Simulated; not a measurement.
# BaRe: one candidate structure, part 3 of 3

Where does BaRe go from the start given, AuCd (B19) type (Pmma, No. 51)?

DFT PBE, scalar-relativistic, plane waves, PAW.

## Step 4: Relaxing cell and atoms

The input, input.yaml:

```yaml
crystal:
  lattice:
    - [4.2782277147, 0.0, 0.0]
    - [0.0, 4.6383597503, 0.0]
    - [0.0, 0.0, 7.6718637036]
  atoms:
    - { symbol: Ba, position: [0.75, 0.0, 0.7606805097] }
    - { symbol: Ba, position: [0.25, 0.0, 0.2393194903] }
    - { symbol: Re, position: [0.75, 0.5, 0.0675623638] }
    - { symbol: Re, position: [0.25, 0.5, 0.9324376362] }
basis:
  ecutwfc: 420
kpoints:
  mp_grid: { grid: [12, 10, 6] }
hamiltonian:
  xc: pbe
scf:
  occupations: { method: gaussian, width: 0.1 }
output:
  forces: true
  stress: true
  eigenvalues: true
relax:
  adjacent_minimum: "off"
  f_tol: 0.01
  max_steps: 80
  cell: { stress_tol: 0.05 }
```

Launch:

```sh
dft run input.yaml --threads 1 --pin off --max-ram 2560MiB --backend cpu --events-out ev --progress --plain --runs-dir out
```

Standard output:

```text
Warning: RAYON_NUM_THREADS=1 ignored (pool sized by the plan → 1); use --threads N
Engine: dft, aarch64-unknown-linux-gnu
Pseudopotentials: kind: paw
Pseudopotential: Ba, paw, valence charge 10, recommended cutoff 420 eV (normal), Ba.paw
Pseudopotential: Re, paw, valence charge 15, recommended cutoff 420 eV (normal), Re.paw
Functional definition: PBE
  parameter kappa = 0.804
  parameter beta = 0.06672455060314922
  exchange = pbe_x(kappa = kappa, mu = beta*pi^2/3)
  correlation = pbe_c(beta = beta)
Crystal: 4 atoms, lattice volume = 152.240 Å³
Basis set: ecut = 420 eV, 2997 PW (Γ), exchange–correlation on 60×64×108 points (8 copies of the dense FFT grid, shifted against one another)
Bands: 30, of which v1, the nominal top of the filled ones, is band 25 counted from 1 (24 counted from 0)
Symmetry: 8 space group operations
Space group: Pmma (ITA 51), of the structure as read, at distance tolerance 5.3e-5 Å
k-points: 168 of 720
Non-local potential: Ba, projectors of the file, l = 0: 3, l = 1: 2, l = 2: 2, l = 3: 2
Non-local potential: Re, projectors of the file, l = 0: 3, l = 1: 2, l = 2: 2, l = 3: 1
PAW form: soft (Blöchl's): semilocal exchange-correlation on the pseudo side does not see the compensation charge
PAW one-centre angular grid: Ba, 194 points (default); XC on 64 Gauss nodes
PAW one-centre angular grid: Re, 590 points (default); XC on 64 Gauss nodes
Initial density: superposition of atomic densities (neutral atoms: chi_scale 0, normalization atom), corrected by the library's trained network
Initial wavefunctions: pseudopotential atomic-orbital guess
Functional: x = pbe(κ = 0.804, μ = 0.2195149727645171), c = pbe(β = 0.06672455060314922)
SCF iter   1: F=—  HF=-33631.679211 eV  |F-HF|=—  |Δ(HF+E_count)|=         —  Δρ=5.02e-3  dr2=4.30e-2  ethr=1.77e-3  ⟨swp⟩=6.1  Hψ=22504  notcnv=0
preconditioner: auto → LDOS  [metal: Δε(μ)=0.013 eV  Ē_g=7.483 eV  σ=0.100 eV  W_gap=0.07  n_scr=36 (ndim 8)  ℏωp=16.5 eV  f_vac=0.076  D(μ)=4.54/eV (n_scr^D=36)  β→1.0]
SCF iter   2: F=—  HF=-33631.678617 eV  |F-HF|=—  |Δ(HF+E_count)|=   5.94e-4  Δρ=2.48e-3  dr2=1.91e-2  ethr=8.60e-5  ⟨swp⟩=2.0  Hψ=11164  notcnv=0  defer=4
SCF iter   3: F=—  HF=-33631.674510 eV  |F-HF|=—  |Δ(HF+E_count)|=   4.11e-3  Δρ=6.20e-4  dr2=1.49e-3  ethr=3.83e-5  ⟨swp⟩=2.0  Hψ=8840  notcnv=0  defer=4
SCF iter   4: F=—  HF=-33631.674537 eV  |F-HF|=—  |Δ(HF+E_count)|=   2.61e-5  Δρ=2.09e-4  dr2=8.40e-5  ethr=2.98e-6  ⟨swp⟩=2.2  Hψ=7521  notcnv=0  defer=4
SCF iter   5: F=—  HF=-33631.674540 eV  |F-HF|=—  |Δ(HF+E_count)|=   3.04e-6  Δρ=4.89e-5  dr2=8.28e-6  ethr=1.68e-7  ⟨swp⟩=2.1  Hψ=8728  notcnv=0  defer=4
SCF iter   6: F=—  HF=-33631.674544 eV  |F-HF|=—  |Δ(HF+E_count)|=   3.95e-6  Δρ=1.65e-5  dr2=9.08e-7  ethr=1.66e-8  ⟨swp⟩=2.7  Hψ=9456  notcnv=0  defer=4
SCF iter   7: F=—  HF=-33631.674544 eV  |F-HF|=—  |Δ(HF+E_count)|=   8.40e-8  Δρ=7.29e-6  dr2=1.69e-7  ethr=1.82e-9  ⟨swp⟩=2.0  Hψ=7839  notcnv=0  defer=4
SCF iter   8: F=-33631.674544 eV  HF=-33631.674544 eV  |F-HF|=8.25e-9  |Δ(HF+E_count)|=  4.51e-10  Δρ=1.67e-6  dr2=1.19e-8  ethr=2.00e-10  ⟨swp⟩=5.5  Hψ=21145  notcnv=0
SCF 1 converged in 8 iterations: F = -33631.674544 eV  dr2 = 1.19e-8
relax step   1: F+E_penalty+E_count = -33631.67454368 eV  Δ(F+E_penalty+E_count) = +0.000e0 eV  max|allowed force component| = 8.644e-1 eV/Å  Δτ_max = 0.0000 Å  P = +0.310 GPa  Ω = 152.240 Å³  (8 SCF iters, dr2 threshold 1.00e-7 eV, accepted)
Crystal: 4 atoms, lattice volume = 152.411 Å³
Basis set: ecut = 420 eV, 2969 PW (Γ), exchange–correlation on 60×64×108 points (8 copies of the dense FFT grid, shifted against one another)
Initial density: handed on by an earlier stage of this run
Initial wavefunctions: those handed on with the density
iter 1 solved again at ethr=3.65e-4 eV; its pass at ethr=3.10e-3 eV (dr2=1.82e-1 eV) is discarded
SCF iter   1: F=—  HF=-33631.820056 eV  |F-HF|=—  |Δ(HF+E_count)|=         —  Δρ=1.03e-2  dr2=1.85e-1  ethr=3.65e-4  ⟨swp⟩=2.0  Hψ=31837  notcnv=0
preconditioner: auto → LDOS  [metal: Δε(μ)=0.003 eV  Ē_g=7.493 eV  σ=0.100 eV  W_gap=0.02  n_scr=36 (ndim 8)  ℏωp=16.5 eV  f_vac=0.094  D(μ)=5.13/eV (n_scr^D=38)  β→1.0]
SCF iter   2: F=—  HF=-33631.795767 eV  |F-HF|=—  |Δ(HF+E_count)|=   2.43e-2  Δρ=4.54e-3  dr2=5.62e-2  ethr=3.65e-4  ⟨swp⟩=2.1  Hψ=9663  notcnv=0
SCF iter   3: F=—  HF=-33631.785116 eV  |F-HF|=—  |Δ(HF+E_count)|=   1.07e-2  Δρ=9.94e-4  dr2=3.12e-3  ethr=1.12e-4  ⟨swp⟩=2.0  Hψ=9071  notcnv=0
SCF iter   4: F=—  HF=-33631.784602 eV  |F-HF|=—  |Δ(HF+E_count)|=   5.14e-4  Δρ=3.38e-4  dr2=2.73e-4  ethr=6.24e-6  ⟨swp⟩=2.8  Hψ=9823  notcnv=0
SCF iter   5: F=—  HF=-33631.784597 eV  |F-HF|=—  |Δ(HF+E_count)|=   5.02e-6  Δρ=9.67e-5  dr2=2.73e-5  ethr=5.46e-7  ⟨swp⟩=2.0  Hψ=9158  notcnv=0
SCF iter   6: F=—  HF=-33631.784605 eV  |F-HF|=—  |Δ(HF+E_count)|=   8.01e-6  Δρ=3.03e-5  dr2=3.43e-6  ethr=5.46e-8  ⟨swp⟩=2.0  Hψ=8961  notcnv=0
SCF iter   7: F=-33631.784605 eV  HF=-33631.784605 eV  |F-HF|=3.61e-8  |Δ(HF+E_count)|=   4.81e-7  Δρ=9.40e-6  dr2=2.71e-7  ethr=8.00e-10  ⟨swp⟩=5.9  Hψ=27936  notcnv=0
the search or the solves at the SCF's close seem to have found levels that the self-consistency loop had missed (the run counts 2). By its estimate they hold under 1e-12 electrons; where the run keeps them, the occupations were computed again with them
SCF 2 converged in 7 iterations: F = -33631.784605 eV  dr2 = 2.71e-7
relax step   2: F+E_penalty+E_count = -33631.78460539 eV  Δ(F+E_penalty+E_count) = -1.101e-1 eV  max|allowed force component| = 2.034e-1 eV/Å  Δτ_max = 0.0840 Å  P = -0.717 GPa  Ω = 152.411 Å³  energy of the carried Pulay correction = -3.120e-5 eV  (7 SCF iters, dr2 threshold 4.00e-7 eV, accepted)
Crystal: 4 atoms, lattice volume = 153.333 Å³
Basis set: ecut = 420 eV, 3019 PW (Γ), exchange–correlation on 60×64×108 points (8 copies of the dense FFT grid, shifted against one another)
iter 1 solved again at ethr=5.39e-4 eV; its pass at ethr=3.10e-3 eV (dr2=2.69e-1 eV) is discarded
SCF iter   1: F=—  HF=-33631.858200 eV  |F-HF|=—  |Δ(HF+E_count)|=         —  Δρ=9.98e-3  dr2=2.71e-1  ethr=5.39e-4  ⟨swp⟩=1.9  Hψ=36640  notcnv=0
preconditioner: auto → LDOS  [metal: Δε(μ)=0.011 eV  Ē_g=7.538 eV  σ=0.100 eV  W_gap=0.06  n_scr=36 (ndim 8)  ℏωp=16.4 eV  f_vac=0.150  D(μ)=3.85/eV (n_scr^D=24)  β→1.0]
SCF iter   2: F=—  HF=-33631.827296 eV  |F-HF|=—  |Δ(HF+E_count)|=   3.09e-2  Δρ=5.85e-3  dr2=1.15e-1  ethr=5.39e-4  ⟨swp⟩=3.5  Hψ=10819  notcnv=0
SCF iter   3: F=—  HF=-33631.801195 eV  |F-HF|=—  |Δ(HF+E_count)|=   2.61e-2  Δρ=1.34e-3  dr2=5.44e-3  ethr=2.30e-4  ⟨swp⟩=2.3  Hψ=10201  notcnv=0
SCF iter   4: F=—  HF=-33631.800510 eV  |F-HF|=—  |Δ(HF+E_count)|=   6.85e-4  Δρ=4.89e-4  dr2=9.38e-4  ethr=1.09e-5  ⟨swp⟩=3.0  Hψ=10418  notcnv=0
SCF iter   5: F=—  HF=-33631.800478 eV  |F-HF|=—  |Δ(HF+E_count)|=   3.21e-5  Δρ=1.66e-4  dr2=1.05e-4  ethr=1.88e-6  ⟨swp⟩=2.0  Hψ=9133  notcnv=0
SCF iter   6: F=—  HF=-33631.800491 eV  |F-HF|=—  |Δ(HF+E_count)|=   1.35e-5  Δρ=5.44e-5  dr2=1.04e-5  ethr=2.09e-7  ⟨swp⟩=2.0  Hψ=9079  notcnv=0
SCF iter   7: F=—  HF=-33631.800492 eV  |F-HF|=—  |Δ(HF+E_count)|=   9.03e-7  Δρ=1.34e-5  dr2=4.68e-7  ethr=2.09e-8  ⟨swp⟩=2.0  Hψ=9214  notcnv=0
SCF iter   8: F=-33631.800492 eV  HF=-33631.800492 eV  |F-HF|=3.84e-8  |Δ(HF+E_count)|=   2.21e-7  Δρ=4.78e-6  dr2=6.19e-8  ethr=8.00e-10  ⟨swp⟩=9.5  Hψ=30598  notcnv=0
SCF 3 converged in 8 iterations: F = -33631.800492 eV  dr2 = 6.19e-8
relax step   3: F+E_penalty+E_count = -33631.80049223 eV  Δ(F+E_penalty+E_count) = -1.589e-2 eV  max|allowed force component| = 1.866e0 eV/Å  Δτ_max = 0.1124 Å  P = -0.760 GPa  Ω = 153.333 Å³  energy of the carried Pulay correction = -1.993e-4 eV  (8 SCF iters, dr2 threshold 4.00e-7 eV, accepted)
[... 12 lines left out ...]
relax step   4: F+E_penalty+E_count = -33631.91467126 eV  Δ(F+E_penalty+E_count) = -1.142e-1 eV  max|allowed force component| = 1.174e-1 eV/Å  Δτ_max = 0.0698 Å  P = +0.023 GPa  Ω = 152.970 Å³  energy of the carried Pulay correction = -1.332e-4 eV  (7 SCF iters, dr2 threshold 4.00e-7 eV, accepted)
[... 11 lines left out ...]
relax step   5: F+E_penalty+E_count = -33631.92615564 eV  Δ(F+E_penalty+E_count) = -1.148e-2 eV  max|allowed force component| = 8.246e-2 eV/Å  Δτ_max = 0.0166 Å  P = +0.246 GPa  Ω = 154.032 Å³  energy of the carried Pulay correction = -3.261e-4 eV  (6 SCF iters, dr2 threshold 4.00e-7 eV, accepted)
[... 9 lines left out ...]
relax step   6: F+E_penalty+E_count = -33631.92676161 eV  Δ(F+E_penalty+E_count) = -6.060e-4 eV  max|allowed force component| = 1.127e-2 eV/Å  Δτ_max = 0.0034 Å  P = +0.006 GPa  Ω = 154.950 Å³  energy of the carried Pulay correction = -4.915e-4 eV  (5 SCF iters, dr2 threshold 4.00e-7 eV, accepted)
[... 11 lines left out ...]
relax step   7: F+E_penalty+E_count = -33631.92675644 eV  Δ(F+E_penalty+E_count) = +5.170e-6 eV  max|allowed force component| = 2.380e-3 eV/Å  Δτ_max = 0.0036 Å  P = +0.003 GPa  Ω = 155.239 Å³  energy of the carried Pulay correction = -5.435e-4 eV  (6 SCF iters, dr2 threshold 7.94e-9 eV, accepted)
Basis set: ecut = 420 eV, 3035 PW (Γ), exchange–correlation on 54×72×108 points (8 copies of the dense FFT grid, shifted against one another)
Initial wavefunctions: pseudopotential atomic-orbital guess (no wavefunctions were taken with the density)
iter 1 solved again at ethr=3.61e-7 eV; its pass at ethr=3.10e-3 eV (dr2=1.80e-4 eV) is discarded
SCF iter   1: F=—  HF=-33631.927853 eV  |F-HF|=—  |Δ(HF+E_count)|=         —  Δρ=1.56e-4  dr2=4.11e-6  ethr=3.61e-7  ⟨swp⟩=3.2  Hψ=38076  notcnv=0
preconditioner: auto → LDOS  [metal: Δε(μ)=0.001 eV  Ē_g=7.560 eV  σ=0.100 eV  W_gap=0.01  n_scr=36 (ndim 8)  ℏωp=16.3 eV  f_vac=0.102  D(μ)=3.92/eV (n_scr^D=24)  β→1.0]
SCF iter   2: F=—  HF=-33631.927855 eV  |F-HF|=—  |Δ(HF+E_count)|=   2.08e-6  Δρ=1.79e-5  dr2=1.91e-7  ethr=8.22e-9  ⟨swp⟩=2.9  Hψ=9511  notcnv=0
SCF iter   3: F=—  HF=-33631.927855 eV  |F-HF|=—  |Δ(HF+E_count)|=   5.95e-8  Δρ=5.01e-6  dr2=3.09e-8  ethr=3.81e-10  ⟨swp⟩=2.4  Hψ=9291  notcnv=0
SCF iter   4: F=—  HF=-33631.927855 eV  |F-HF|=—  |Δ(HF+E_count)|=   9.62e-9  Δρ=8.51e-7  dr2=1.96e-9  ethr=6.18e-11  ⟨swp⟩=2.0  Hψ=9086  notcnv=0
SCF iter   5: F=—  HF=-33631.927855 eV  |F-HF|=—  |Δ(HF+E_count)|=  3.49e-10  Δρ=1.92e-7  dr2=1.06e-10  ethr=3.92e-12  ⟨swp⟩=2.0  Hψ=9194  notcnv=0
SCF iter   6: F=-33631.927855 eV  HF=-33631.927855 eV  |F-HF|=7.28e-12  |Δ(HF+E_count)|=  7.28e-12  Δρ=6.77e-8  dr2=1.36e-11  ethr=1.00e-12  ⟨swp⟩=6.0  Hψ=21849  notcnv=0
SCF 8 converged in 6 iterations: F = -33631.927855 eV  dr2 = 1.36e-11
relax step   8: F+E_penalty+E_count = -33631.92785520 eV  Δ(F+E_penalty+E_count) = -1.099e-3 eV  max|allowed force component| = 2.238e-3 eV/Å  Δτ_max = 0.0000 Å  P = +0.012 GPa  Ω = 155.239 Å³  stress off target by 3.16e-2 GPa  SCF on the basis re-selected at this cell (its energy is not comparable with the rows above)  (6 SCF iters)
basis re-selected at this cell: Δ(F+E_penalty+E_count) = -1.099e-3 eV, ΔP = +0.009 GPa vs the last step (what re-selecting the basis moved, of the pressure what is left beyond the Pulay correction that the steps carried, after the strain that the cell walked since its last selection, with what the two solves' SCF thresholds leave and, on support functions, any second-order correction that the steps lacked; it is no measure of the basis error at this ecutwfc). The dense FFT grid was sized anew with the basis: this SCF ran on 27×36×54 points, the steps before it on 30×32×54, so part of this shift can come from that change (see relax.cell in the input reference). This SCF's stress stands 3.16e-2 GPa from its target on what of the cell is left free (relax.cell.stress_tol is 5.00e-2 GPa) and its largest allowed force component is 2.24e-3 eV/Å (relax.f_tol is 1.00e-2 eV/Å): within both
SCF converged after 6 iterations
Free energy (F): -33631.927855 eV
Harris-Foulkes:  -33631.927855 eV  (|F-HF|=7.28e-12)
Internal energy: -33631.908271 eV  (E = F + TS)
E sigma→0 (E₀):  -33631.918063 eV
Entropy (-TS):   -0.019584 eV (-4.896 meV/atom)
Fermi energy:    8.786132 eV
--- Per-component energies (eV) ---
  E_band       = -678.937241
  E_kinetic    = 1414.039516
  E_local      = -6048.672557  (includes V_loc(G=0)·N_el)
  E_nonlocal   = 222.667184
  E_hartree    = 2483.619558
  E_xc         = -1138.205544
  E_vxc        = -872.025543  (∫ρ·V_xc dr)
  E_paw        = -27772.756645  (= ΣΔE_a)
  E_vpaw       = -362.184988  (= ΣTr[D̂ρ^β])
  E_aug_tail   = -0.000157  (compensation charges beyond the density's cutoff)
  E_ewald      = -2792.599626
  E_smearing   = -0.019584  (= −TS)
  E_closure    = -0.000000  (closes the sum)
  Σ components = -33631.927855   (vs F -33631.927855, Δ=0.00e0)
--- Forces (eV/Å), atoms counted from 1 ---
  atom   1  Ba     0.00000000     0.00000000    -0.00223799
  atom   2  Ba     0.00000000     0.00000000     0.00223799
  atom   3  Re     0.00000000     0.00000000    -0.00209485
  atom   4  Re     0.00000000     0.00000000     0.00209485
  max |Σ_I F_I| component: 0.00e0 eV/Å
--- Stress (GPa, compression-positive) ---
       -0.018252       0.000000       0.000000
        0.000000       0.021619       0.000000
        0.000000       0.000000       0.031555
  P = ⅓ Tr σ = 0.0116 GPa (0.116 kbar)
--- Band table (eV; the first three rows and the last of 168) ---
  k-point 0: bands = ["-70.6473", "-70.4152", "-33.4418", "-32.6933", "-32.4955", "-32.2093", "-32.1732", "-31.9125", "-19.0929", "-19.0365", "-4.7490", "-4.3402", "-4.2825", "-4.1381", "-4.0565", "-3.9501", "3.6186", "5.4471", "6.1111", "6.1788", "6.4974", "6.9635", "7.2188", "8.4626", "8.6461", "8.8401", "9.8549", "10.0147", "10.2299", "10.7530"]
  k-point 1: bands = ["-70.6473", "-70.4152", "-33.4418", "-32.6933", "-32.4955", "-32.2093", "-32.1732", "-31.9125", "-19.0914", "-19.0380", "-4.7260", "-4.3375", "-4.2853", "-4.1659", "-4.0533", "-3.9534", "3.6404", "5.4464", "6.1112", "6.2104", "6.4979", "6.9003", "7.2286", "8.3574", "8.6469", "8.9713", "9.8556", "10.0129", "10.2277", "10.7712"]
  k-point 2: bands = ["-70.6473", "-70.4152", "-33.4418", "-32.6933", "-32.4955", "-32.2093", "-32.1732", "-31.9125", "-19.0881", "-19.0414", "-4.6717", "-4.3310", "-4.2919", "-4.2297", "-4.0461", "-3.9608", "3.6851", "5.4447", "6.1115", "6.2895", "6.4988", "6.7562", "7.2483", "8.2631", "8.6486", "9.0921", "9.8808", "10.0094", "10.2234", "10.7676"]
  k-point 167: bands = ["-70.5320", "-70.5320", "-33.1705", "-33.1705", "-32.3532", "-32.3532", "-31.9353", "-31.9353", "-18.9987", "-18.9987", "-4.8043", "-4.8043", "-4.3140", "-4.3140", "-4.2781", "-4.2781", "5.4211", "5.4211", "6.1510", "6.1510", "6.5169", "6.5169", "8.2331", "8.2331", "9.2912", "9.2912", "9.9331", "9.9331", "10.3308", "10.3308"]
--- Relaxed structure (7 steps of the walk, 7 accepted, 1 SCFs on fresh bases) ---
  F+E_penalty+E_count = -33631.92785520 eV   max|allowed force component| = 2.238e-3 eV/Å   (the final SCF, on the basis selected at the relaxed cell)
  cell:  # Å, volume = 155.2393 Å³
    - [3.95277687221808, 0.0, 0.0]
    - [0.0, 5.006945542910393, 0.0]
    - [0.0, 0.0, 7.843798532804132]
  atoms:
    - { symbol: Ba, position: [0.75, 5.190223613699515e-35, 0.7753191757506517] }
    - { symbol: Ba, position: [0.25, 9.342402504659127e-35, 0.22468082424934818] }
    - { symbol: Re, position: [0.75, 0.5, 0.08367118691950673] }
    - { symbol: Re, position: [0.25, 0.5, 0.9163288130804931] }
```

Wall time 5.8 min (1 thread of Arm Neoverse V2, shared host); peak memory 0.8 GiB.

The steps of the relaxation:

| step | energy from step 1 (eV/cell) | largest force component (eV/Å) | pressure (GPa) | volume (Å³) |
| --- | --- | --- | --- | --- |
| 1 | 0.0000 | 0.8644 | 0.31 | 152.24 |
| 2 | -0.1101 | 0.2034 | -0.72 | 152.41 |
| 3 | -0.1259 | 1.8662 | -0.76 | 153.33 |
| 4 | -0.2401 | 0.1174 | 0.02 | 152.97 |
| 5 | -0.2516 | 0.0825 | 0.25 | 154.03 |
| 6 | -0.2522 | 0.0113 | 0.01 | 154.95 |
| 7 | -0.2522 | 0.0024 | 0.00 | 155.24 |
| 8 | -0.2533 | 0.0022 | 0.01 | 155.24 |

Step 1 is the start. Step 8 repeats the geometry before it on a plane-wave basis chosen anew for that cell, so its energy need not be comparable with the rows above.

|  | before | after | change |
| --- | --- | --- | --- |
| a (Å) | 4.278 | 3.953 | -7.6 % |
| b (Å) | 4.638 | 5.007 | +7.9 % |
| c (Å) | 7.672 | 7.844 | +2.2 % |
| volume (Å³/atom) | 38.06 | 38.81 | +2.0 % |
| shortest distance (Å) | 2.377 | 2.373 | -0.2 % |
| space group (0.01 Å) | Pmma | Pmma | same |

Forces and stress were held to the start's 8 operations: a distortion of lower symmetry was not tested.

## Step 5: Changing settings: mp_grid.grid [10, 8, 5]

The input, input.yaml:

```yaml
crystal:
  lattice:
    - [3.9527768722, 0.0, 0.0]
    - [0.0, 5.0069455429, 0.0]
    - [0.0, 0.0, 7.8437985328]
  atoms:
    - { symbol: Ba, position: [0.75, 0.0, 0.7753191758] }
    - { symbol: Ba, position: [0.25, 0.0, 0.2246808242] }
    - { symbol: Re, position: [0.75, 0.5, 0.0836711869] }
    - { symbol: Re, position: [0.25, 0.5, 0.9163288131] }
basis:
  ecutwfc: 420
kpoints:
  mp_grid: { grid: [10, 8, 5] }
hamiltonian:
  xc: pbe
scf:
  occupations: { method: gaussian, width: 0.1 }
output:
  forces: true
  eigenvalues: true
  stress: true
```

Launch:

```sh
dft run input.yaml --threads 1 --pin off --max-ram 2560MiB --backend cpu --events-out ev --progress --plain --runs-dir out
```

Standard output, shortened:

```text
Warning: RAYON_NUM_THREADS=1 ignored (pool sized by the plan → 1); use --threads N
[...]
Pseudopotentials: kind: paw
Pseudopotential: Ba, paw, valence charge 10, recommended cutoff 420 eV (normal), Ba.paw
Pseudopotential: Re, paw, valence charge 15, recommended cutoff 420 eV (normal), Re.paw
Functional definition: PBE
[...]
Crystal: 4 atoms, lattice volume = 155.239 Å³
[...]
--- Forces (eV/Å), atoms counted from 1 ---
  atom   1  Ba     0.00000000     0.00000000    -0.01298653
  atom   2  Ba     0.00000000     0.00000000     0.01298653
  atom   3  Re     0.00000000     0.00000000    -0.00822408
  atom   4  Re     0.00000000     0.00000000     0.00822408
[...]
--- Stress (GPa, compression-positive) ---
       -0.107887       0.000000       0.000000
        0.000000      -0.004131       0.000000
        0.000000       0.000000       0.084550
  P = ⅓ Tr σ = -0.0092 GPa (-0.092 kbar)
--- Band table (eV; the first three rows and the last of 90) ---
[...]
```

Wall time 22 s (1 thread of Arm Neoverse V2, shared host); peak memory 0.56 GiB.

| run | ending | energy change | pressure (GPa) | gap (eV) | force (eV/Å) | cycles | time |
| --- | --- | --- | --- | --- | --- | --- | --- |
| step 4 | converged | 0 | 0.0 | 0.00 | 0.00 | - | 5.8 min |
| variant | converged | -0.4 meV/atom | 0.0 | 0.00 | 0.01 | 7 | 22 s |

Changing the k-point mesh leaves the energy as it was (-0.4 meV/atom).

## Step 6: Results

What follows sums up all 3 parts. Changes of volume or cell count from the first structure of part 1.

Formation energies count from the elements, computed with the same settings in runs not shown here.

| quantity | value |
| --- | --- |
| cell | a = 3.953 Å, b = 5.007 Å, c = 7.844 Å, α = 90.00°, β = 90.00°, γ = 90.00° |
| space group | Pmma (No. 51) |
| volume | 38.81 Å³/atom |
| gap on the mesh | none (metal) |
| formation energy from the elements | +0.828 eV/atom |

In words: The space group stayed Pmma, and from the first guess the volume went from 26.10 to 38.81 Å³/atom. The formation energy of +0.83 eV/atom is positive, so the elements lie lower than this structure; another structure of the compound can lie lower. Spin-orbit coupling is left out for Re.
